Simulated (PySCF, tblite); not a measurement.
# C4H12SeSi2: geometry, infrared bands and NMR shifts

Wanted: the infrared bands and NMR shifts of C4H12SeSi2 (`[SiH3][Se][SiH2]CC1CC1`), by calculation.

Computed with tblite 0.8.0 and PySCF 2.14.0, with density-fitted response routines of our own, on a single molecule in the gas phase. Atoms count from 0, in the outputs and in this text.

### 1 The molecule as given

19 atoms, charge 0, multiplicity 1; geometry from: force field or distance geometry start.

Bonds of the start (Å): Si0–Se1 2.29, Se1–Si2 2.26, Si2–C3 1.89, C3–C4 1.50, C4–C5 1.53, C5–C6 1.51, C6–C4 1.49, Si0–H7 1.48, Si0–H8 1.46, Si0–H9 1.46, Si2–H10 1.46, Si2–H11 1.49, C3–H12 1.09, C3–H13 1.12, C4–H14 1.10, C5–H15 1.10, C5–H16 1.11, C6–H17 1.13, C6–H18 1.08.

### 2 Optimising the geometry with GFN2-xTB

What the job is given:

```
{"job": {"kind": "relax", "xc": "GFN2-xTB", "basis": "xTB"}, "charge": 0, "multiplicity": 1}
Si     4.348600    -0.065600     0.356100
Se     2.577400    -1.157900    -0.606900
Si     0.720400     0.029900    -0.130300
C     -0.820700    -1.055400    -0.038500
C     -1.860100    -0.241100     0.671400
C     -2.210400     1.049700    -0.074500
C     -3.237600    -0.038100     0.129300
H      4.034100     0.179800     1.778900
H      4.493300     1.209100    -0.343200
H      5.584800    -0.827600     0.241000
H      0.517700     1.166100    -1.019300
H      0.884100     0.569800     1.243600
H     -1.079600    -1.304200    -1.069100
H     -0.588300    -2.020800     0.487600
H     -1.750100    -0.185800     1.769200
H     -2.163800     1.917500     0.601000
H     -1.898900     1.141400    -1.137600
H     -4.008000     0.229700     0.911300
H     -3.552800    -0.587500    -0.747100
```

Command:

```bash
OMP_NUM_THREADS=1 python probes_run.py task.json out
```

One launch serves the whole session: the jobs run in the order shown.

Standard output:

```text
step      E/eV     max force
  0    -580.40161    1.738
  1    -580.54920    0.931
  2    -580.62844    0.633
  3    -580.66776    0.497
  4    -580.69760    0.491
  5    -580.72097    0.346
  6    -580.74146    0.322
  7    -580.75495    0.252
  8    -580.76635    0.254
  9    -580.77616    0.234
 10    -580.78489    0.234
 11    -580.79236    0.234
 12    -580.79944    0.197
 13    -580.80695    0.230
 14    -580.81481    0.252
 15    -580.82183    0.203
 16    -580.82747    0.161
 17    -580.83204    0.160
 18    -580.83616    0.194
 19    -580.84019    0.165
 20    -580.84403    0.154
 21    -580.84739    0.127
 22    -580.85017    0.119
 23    -580.85269    0.135
 24    -580.85535    0.136
 25    -580.85806    0.127
 26    -580.86052    0.112
 27    -580.86250    0.105
 28    -580.86402    0.085
 29    -580.86544    0.102
 30    -580.86695    0.089
 31    -580.86844    0.101
 32    -580.86971    0.085
 33    -580.87064    0.074
 34    -580.87130    0.054
 35    -580.87187    0.059
 36    -580.87249    0.059
 37    -580.87317    0.067
 38    -580.87388    0.075
 39    -580.87457    0.078
 40    -580.87528    0.072
 41    -580.87605    0.066
 42    -580.87693    0.071
 43    -580.87796    0.080
 44    -580.87918    0.079
 45    -580.88043    0.102
 46    -580.88153    0.103
 47    -580.88237    0.063
 48    -580.88296    0.047
 49    -580.88347    0.041
 50    -580.88397    0.069
 51    -580.88444    0.065
 52    -580.88485    0.045
 53    -580.88522    0.039
 54    -580.88558    0.046
 55    -580.88597    0.055
 56    -580.88643    0.049
 57    -580.88698    0.055
 58    -580.88758    0.058
 59    -580.88817    0.062
 60    -580.88874    0.059
 61    -580.88930    0.048
 62    -580.88993    0.066
 63    -580.89061    0.069
 64    -580.89129    0.061
 65    -580.89195    0.065
 66    -580.89261    0.079
 67    -580.89325    0.077
 68    -580.89375    0.053
 69    -580.89401    0.033
 70    -580.89414    0.027
 71    -580.89422    0.024
 72    -580.89438    0.027
 73    -580.89454    0.039
 74    -580.89469    0.036
 75    -580.89477    0.019
 76    -580.89482    0.019
 77    -580.89488    0.021
 78    -580.89497    0.030
 79    -580.89511    0.038
 80    -580.89524    0.028
 81    -580.89533    0.018
 82    -580.89537    0.015
 83    -580.89542    0.020
 84    -580.89549    0.026
 85    -580.89557    0.021
 86    -580.89566    0.020
 87    -580.89575    0.020
 88    -580.89585    0.028
 89    -580.89600    0.036
 90    -580.89620    0.030
 91    -580.89639    0.036
 92    -580.89659    0.036
 93    -580.89687    0.056
 94    -580.89734    0.084
 95    -580.89806    0.102
 96    -580.89886    0.086
 97    -580.89948    0.045
 98    -580.89985    0.038
 99    -580.90018    0.042
100    -580.90066    0.053
101    -580.90123    0.054
102    -580.90149    0.058
103    -580.90180    0.030
104    -580.90190    0.027
105    -580.90217    0.027
106    -580.90232    0.026
107    -580.90253    0.023
108    -580.90263    0.024
109    -580.90274    0.021
110    -580.90286    0.022
111    -580.90300    0.022
112    -580.90309    0.020
113    -580.90313    0.014
114    -580.90315    0.011
115    -580.90318    0.010
```

Step by step: (not every step is listed)

```tsv
step	energy from step 0 (eV)	largest force (eV/Å)
0	0.0000	1.7379
1	-0.1476	0.9311
2	-0.2268	0.6333
3	-0.2662	0.4970
4	-0.2960	0.4907
5	-0.3194	0.3456
6	-0.3398	0.3215
7	-0.3533	0.2525
8	-0.3647	0.2542
18	-0.4345	0.1945
28	-0.4624	0.0847
38	-0.4723	0.0746
48	-0.4814	0.0473
58	-0.4860	0.0580
68	-0.4921	0.0534
78	-0.4934	0.0304
88	-0.4942	0.0281
98	-0.4982	0.0378
108	-0.5010	0.0239
110	-0.5013	0.0217
111	-0.5014	0.0224
112	-0.5015	0.0195
113	-0.5015	0.0143
114	-0.5015	0.0107
115	-0.5016	0.0095
```

Distances of close pairs at the start and the end, largest changes first:

```tsv
bond	before (Å)	after (Å)	change (Å)
C6–H17	1.130	1.079	-0.051
Se1–Si2	2.255	2.297	+0.042
C4–C5	1.531	1.497	-0.034
C5–H16	1.112	1.080	-0.032
C3–H13	1.124	1.093	-0.030
C5–H15	1.101	1.079	-0.021
C4–H14	1.105	1.084	-0.021
Si2–H11	1.485	1.465	-0.021
```

The next job starts from the end point, and lists it.

### 3 Vibrational analysis with GFN2-xTB

What the job is given:

```
{"job": {"kind": "ir", "xc": "GFN2-xTB", "basis": "xTB"}, "charge": 0, "multiplicity": 1}
Si     4.425411    -0.166478     0.171781
Se     2.547435    -1.262295    -0.499962
Si     0.904575     0.121217     0.315090
C     -0.735341    -0.800199     0.070777
C     -1.900312    -0.019295     0.620629
C     -2.533338     1.054472    -0.208929
C     -3.275969    -0.220332     0.060415
H      4.280740     0.144084     1.590011
H      4.549744     1.057994    -0.610843
H      5.504740    -1.104448    -0.090647
H      0.966041     1.380325    -0.428682
H      1.195051     0.365585     1.729651
H     -0.893779    -0.993516    -0.991995
H     -0.681380    -1.776685     0.559742
H     -1.831240     0.168400     1.685519
H     -2.868133     1.959016     0.275758
H     -2.150090     1.214157    -1.205414
H     -4.119313    -0.193563     0.733547
H     -3.394644    -0.919188    -0.753581
```

Standard output:

```text
mode    cm-1     km/mol
  1      17.0      0.66
  2      31.7      1.35
  3      46.4      0.28
  4      55.7      0.93
  5      76.1      0.03
  6     104.3      0.69
  7     166.9      1.24
  8     322.3      9.24
  9     358.8     20.56
 10     366.8     41.00
 11     402.7     21.18
 12     431.0     28.22
 13     514.7     35.64
 14     532.0     39.12
 15     554.1     11.59
 16     677.2    538.42
 17     744.6    284.00
 18     745.8    140.40
 19     751.4    296.87
 20     765.3     33.93
 21     769.7     84.18
 22     783.7    455.73
 23     805.4     19.12
 24     862.0      4.01
 25     879.0     22.09
 26     974.4     11.70
 27    1003.6      6.13
 28    1064.5      5.43
 29    1069.9      0.91
 30    1099.7      1.03
 31    1114.7      2.93
 32    1157.7      0.23
 33    1195.3      9.23
 34    1234.6     14.05
 35    1263.4      6.34
 36    1392.0     11.75
 37    1440.8      0.24
 38    1457.6      1.49
 39    1494.0      3.78
 40    2237.0    228.88
 41    2250.7    134.13
 42    2292.5    319.24
 43    2298.3    222.11
 44    2343.1    208.22
 45    2949.8     31.68
 46    2975.4     28.65
 47    3040.1     33.33
 48    3088.3     17.15
 49    3089.0     18.27
 50    3090.4     19.59
 51    3109.2     74.06
```

The strongest bands and the atoms that carry them (share of the mass-weighted mode):

```tsv
cm⁻¹	km/mol	atoms
677	538.4	H11 47 %, H10 42 %
745	284.0	H9 25 %, H7 25 %, C3 18 %
751	296.9	H9 47 %, H8 30 %
784	455.7	H8 23 %, H10 22 %, H7 21 %, H11 20 %
2237	228.9	H11 79 %, H10 15 %
2292	319.2	H7 89 %
2298	222.1	H8 90 %
2343	208.2	H9 96 %
```

### 4 Nuclear shieldings: PBE0/pcSseg-1

Same as in step 3 but for these lines:

```diff
@@ -1,2 +1,2 @@
-{"job": {"kind": "ir", "xc": "GFN2-xTB", "basis": "xTB"}, "charge": 0, "multiplicity": 1}
+{"job": {"kind": "nmr", "xc": "PBE0", "basis": "pcSseg-1"}, "charge": 0, "multiplicity": 1}
 Si     4.425411    -0.166478     0.171781
```

With the program's defaults for keys left out, this is: GIAO PBE0/pcSseg-1 NMR shielding, non-relativistic, gas phase.

Standard output:

```text
coarse grid: 70544 points
cycle   1  E = -3139.1324408141  dE = -4.128e-01  |g| = 7.328e-01  |ddm| = 3.975e+00
cycle   2  E = -3139.1310794354  dE =  1.361e-03  |g| = 5.050e-01  |ddm| = 8.018e-01
cycle   3  E = -3139.1757798647  dE = -4.470e-02  |g| = 1.487e-01  |ddm| = 5.559e-01
cycle   4  E = -3139.1815171824  dE = -5.737e-03  |g| = 2.881e-02  |ddm| = 1.620e-01
cycle   5  E = -3139.1816403171  dE = -1.231e-04  |g| = 7.572e-03  |ddm| = 2.791e-02
cycle   6  E = -3139.1816541828  dE = -1.387e-05  |g| = 1.486e-03  |ddm| = 7.720e-03
cycle   7  E = -3139.1816545933  dE = -4.105e-07  |g| = 3.719e-04  |ddm| = 1.741e-03
final grid: 146224 points
cycle   8  E = -3139.1817083151  dE = -4.520e-08  |g| = 4.515e-04  |ddm| = 1.956e-03
cycle   9  E = -3139.1817082938  dE =  2.123e-08  |g| = 5.594e-04  |ddm| = 9.923e-04
cycle  10  E = -3139.1817083545  dE = -6.068e-08  |g| = 3.768e-05  |ddm| = 5.380e-04
cycle  11  E = -3139.1817083549  dE = -3.524e-10  |g| = 7.637e-06  |ddm| = 4.614e-05
converged SCF energy = -3139.1817083549

GIAO shielding tensors (ppm)
atom      isotropic    diamagn.    paramagn.     s11        s22        s33       span
  0 Si     411.410     879.508    -468.099    375.020    401.255    457.954     82.934
  1 Se    2445.430    3005.476    -560.046   2287.134   2447.189   2601.968    314.834
  2 Si     377.262     881.340    -504.077    344.989    363.683    423.115     78.127
  3 C      163.673     252.552     -88.879    144.159    153.363    193.498     49.339
  4 C      177.599     246.338     -68.738    150.616    163.177    219.005     68.389
  5 C      178.992     250.859     -71.866    146.866    176.178    213.932     67.066
  6 C      177.230     257.036     -79.806    143.888    174.856    212.946     69.057
  7 H       27.023      28.556      -1.534     22.568     25.126     33.374     10.806
  8 H       26.998      28.436      -1.439     22.318     24.797     33.878     11.559
  9 H       27.061      28.055      -0.994     22.602     24.480     34.100     11.498
 10 H       26.729      31.635      -4.906     21.607     26.725     31.855     10.249
 11 H       26.833      31.551      -4.718     22.119     26.665     31.714      9.595
 12 H       31.482      33.603      -2.120     25.536     32.936     35.975     10.440
 13 H       29.810      31.954      -2.143     23.414     30.724     35.293     11.879
 14 H       31.047      31.593      -0.546     23.502     29.578     40.061     16.559
 15 H       31.197      30.235       0.962     25.796     26.321     41.475     15.679
 16 H       31.696      31.642       0.054     26.577     29.276     39.235     12.658
 17 H       31.110      30.056       1.054     25.029     26.618     41.682     16.653
 18 H       31.592      31.658      -0.066     25.591     29.424     39.762     14.171
```

It took 56 s on 1 thread of Arm Neoverse V1, shared host; peak memory 0.98 GiB.

The references, computed at this level on geometries of the same kind, shield at (ppm): ¹H TMS 31.72, ¹³C TMS 186.9, ²⁹Si TMS 349.2, ⁷⁷Se Me2Se 1758. Their shielding less the atom's gives the shift. The references are single molecules in the gas phase. Atoms listed in one row are averaged.

```tsv
atoms	environment	σ (ppm)	δ (ppm)
C3	sp3 CH2 bonded to Si	163.7	23.3
C4	three-membered-ring carbon	177.6	9.3
C5, C6	three-membered-ring carbon	178.1	8.8
H10, H11	hydrogen on a silicon bonded to C, Se	26.78	4.94
H7, H8, H9	hydrogen on a silicon bonded to Se	27.03	4.69
H12, H13	hydrogen on an sp3 CH2 bonded to Si	30.65	1.07
H14	hydrogen on a three-membered-ring carbon	31.05	0.67
H15, H17	hydrogen on a three-membered-ring carbon	31.15	0.56
H16, H18	hydrogen on a three-membered-ring carbon	31.64	0.07
Si2	silicon bonded to C, Se, 2 H	377.3	-28.1
Si0	silicon bonded to Se, 3 H	411.4	-62.3
Se1	selenium bonded to 2 Si	2445	-687
```

Charges from the same density, by scheme (e):

```tsv
atoms	Mulliken	IAO	Hirshfeld	ESP fit
Si0	0.50	0.49	0.28	0.31
Se1	-0.64	-0.36	-0.16	-0.32
Si2	0.67	0.64	0.30	0.21
C3	-0.44	-0.52	-0.15	-0.42
C4	-0.33	-0.13	-0.04	0.00
C5, C6	-0.19	-0.30	-0.09	-0.32
```

Mayer bond orders: Si0–Se1 0.95, Se1–Si2 0.92, Si2–C3 0.92, C3–C4 1.02, C4–C5 0.94, C5–C6 0.97, C6–C4 0.96.

Ring of atoms C4, C5, C6: NICS(0) -44.3, NICS(1) -8.6, NICS(1)zz -22.4 ppm (means of both faces).

In rings of three or four atoms NICS is ruled by the nearby σ bonds, so it says little on aromaticity.

Orbitals, density, ELF and potential are computed afterwards from the orbital file.

Frontier orbitals at PBE0/pcSseg-1, with the share of their density that lies nearest to each atom:

```tsv
orbital	energy (eV)	lies on
HOMO	-6.71	Se1 81 %
LUMO	-0.01	Se1 20 %; Si0 16 %; H7, H8, H9 about 13 % each
```

ELF in a plane through or near 7 of the atoms.

Values, 10 rows by 14 columns:
```
0.00 0.00 0.00 0.00 0.00 0.00 0.00 0.00 0.00 0.00 0.00 0.00 0.00 0.00
0.00 0.00 0.00 0.00 0.00 0.00 0.00 0.00 0.00 0.01 0.00 0.00 0.00 0.00
0.00 0.00 0.02 0.27 0.01 0.04 0.80 0.02 0.03 0.96 0.46 0.00 0.00 0.00
0.00 0.00 0.19 0.91 0.14 0.22 0.99 0.08 0.26 0.97 0.42 0.00 0.00 0.00
0.00 0.01 0.22 0.12 0.26 0.27 0.14 0.22 0.71 0.27 0.33 0.02 0.00 0.00
0.00 0.23 0.98 0.77 0.79 0.81 0.47 0.85 0.78 0.65 0.76 0.24 0.00 0.00
0.00 0.45 1.00 0.45 0.71 0.43 0.23 0.53 0.40 0.49 0.40 0.04 0.00 0.00
0.00 0.01 0.81 0.02 0.78 0.86 0.04 0.93 0.27 0.03 0.08 0.00 0.00 0.00
0.00 0.00 0.00 0.00 0.43 0.54 0.01 0.27 0.03 0.00 0.00 0.00 0.00 0.00
0.00 0.00 0.00 0.00 0.00 0.00 0.00 0.00 0.00 0.00 0.00 0.00 0.00 0.00
```
The map spans 16.3 Å across and 8.9 Å up, centred on the molecule. Atoms in the plane (x, y in Å): Si0 (-4.4, 0.0), Si2 (-0.9, 0.2), C3 (0.7, -0.8), C5 (2.6, 0.9), C6 (3.3, -0.4), H9 (-5.5, -0.9), H15 (2.9, 1.8).

On the surface of density 0.002 e/bohr³ the electrostatic potential runs from -0.89 V near Se1 to 1.18 V near H7.

### 5 Results

| quantity | value |
| --- | --- |
| strongest single infrared mode (GFN2-xTB) | 677 cm⁻¹, 538 km/mol |
| zero-point energy (GFN2-xTB) | 87.9 kcal/mol |
| ¹³C shifts against TMS (PBE0/pcSseg-1, means over atoms taken as alike) | 23.3, 9.3, 8.8 ppm |
| ¹H shifts against TMS (PBE0/pcSseg-1, means over atoms taken as alike) | 4.94, 4.69, 1.07, 0.67, 0.56, 0.07 ppm |
| ²⁹Si shifts against TMS (PBE0/pcSseg-1) | -28.1, -62.3 ppm |
| ⁷⁷Se shifts against Me2Se (PBE0/pcSseg-1) | -687 ppm |
| surface potential, least and greatest | -0.89 V and 1.18 V |

What this shows: Relaxing lowered the energy by 0.502 eV in 115 steps; the close pair that moved most is C6–H17, from 1.130 to 1.079 Å. All 51 modes are real, so the xTB geometry is a minimum. The strongest single mode, at 677 cm⁻¹, moves mainly H11 and H10. GFN2-xTB is a fitted tight-binding method: band positions and strengths are rough. Its intensities can rank the bands wrongly. At PBE0/pcSseg-1: The largest span, 315 ppm, is at Se1, where the paramagnetic term is -560 ppm. Spin-orbit coupling is left out, which matters for shieldings and couplings at and beside the heavy atoms.
